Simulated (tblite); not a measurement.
# CH3BCl2 (methyldichloroborane): GFN1-xTB

Wanted: the response to a field of CH3BCl2 (methyldichloroborane). Input form: a Python script.

The calculation is run with tblite 0.8.0.

15 further runs of the same task are left out: 15 set aside as unsound or not needed.

## 1. Starting point

CH3BCl2: 7 atoms, total charge 0, spin state singlet. As SMILES, `CB(Cl)Cl`. The shape is that of a GFN2-xTB optimisation.

Bond lengths: C1–B2 1.581 Å, B2–Cl3 1.718 Å, B2–Cl4 1.721 Å, C1–H5 1.089 Å, C1–H6 1.086 Å, C1–H7 1.089 Å. Angles: C1–B2–Cl3 121.5°, C1–B2–Cl4 120.4°, Cl3–B2–Cl4 118.0°, B2–C1–H5 110.9°, B2–C1–H6 112.9°, B2–C1–H7 111.1°, H5–C1–H6 107.9°, H5–C1–H7 105.7°, H6–C1–H7 107.9°.

## 2. The polarisability at GFN1-xTB

The input, start.xyz:

```xyz
7
start geometry
C      0.137550     0.738930     0.100210
B     -0.157540    -0.802570    -0.087270
Cl    -1.019150    -1.702640     1.094880
Cl     0.378140    -1.626770    -1.499710
H     -0.315200     1.322230    -0.700890
H     -0.229770     1.127620     1.045880
H      1.205950     0.943200     0.046900
```

The input, job.py:

```python
"""GFN1-xTB finite-field polarizability"""
import json
import numpy as np
from tblite.interface import Calculator
from tblite.library import ffi
from tblite.interface import symbols_to_numbers

symbols = list(map(str, np.loadtxt("start.xyz", skiprows=2, usecols=0, dtype=str, ndmin=1)))
numbers = np.array(symbols_to_numbers(symbols))
positions = np.loadtxt("start.xyz", skiprows=2, usecols=(1, 2, 3), ndmin=2) / 0.52917721

def dipole(field):
    calc = Calculator("GFN1-xTB", numbers, positions, charge=0, uhf=0)
    calc.set("verbosity", 0)
    calc.set("accuracy", 0.01)
    calc.add("electric-field", ffi.new("double[3]", list(field)))
    return calc.singlepoint()

F = 0.001  # field step, atomic units
wfn = dipole([0.0, 0.0, 0.0])
alpha = np.array([(dipole(F * v).get('dipole') - dipole(-F * v).get('dipole')) / (2 * F) for v in np.eye(3)])
print(f"E = {wfn.get('energy'):.8f} Eh")
print("polarizability tensor (bohr^3)")
for row in alpha:
    print("".join(f"{v:12.4f}" for v in row))
w = np.linalg.eigvalsh((alpha + alpha.T) / 2)
print("principal values", np.round(w, 3), " isotropic %.3f" % w.mean())
out = {k: np.asarray(wfn.get(k)).tolist() for k in ("energy", "gradient", "charges", "dipole", "orbital-energies", "orbital-occupations")}
out.update(symbols=symbols, positions=(positions * 0.529177210903).tolist(), alpha=alpha.tolist())
json.dump(out, open("results.json", "w"))
```

Run with:

```sh
python job.py
```

Output:

```text
E = -13.72709857 Eh
polarizability tensor (bohr^3)
     52.8651      3.3602    -13.3829
      3.3602     59.4186      0.6433
    -13.3829      0.6433     70.4247
principal values [44.904 60.094 77.71 ]  isotropic 60.903
```

Run time: 0.19 s. Hardware: 1 thread of Intel Xeon at 2.70GHz, shared host.

## 3. Results

At GFN1-xTB:

```
                  quantity         value
              total energy  -13.72710 Eh
             dipole moment        1.80 D
               HOMO energy     -12.54 eV
               LUMO energy      -7.19 eV
             HOMO–LUMO gap       5.35 eV
  largest force on an atom    1.053 eV/Å
mean static polarisability    60.9 bohr³
```

In words: The largest force is 1.05 eV/Å: the shape isn't a stationary point for this species at this level.
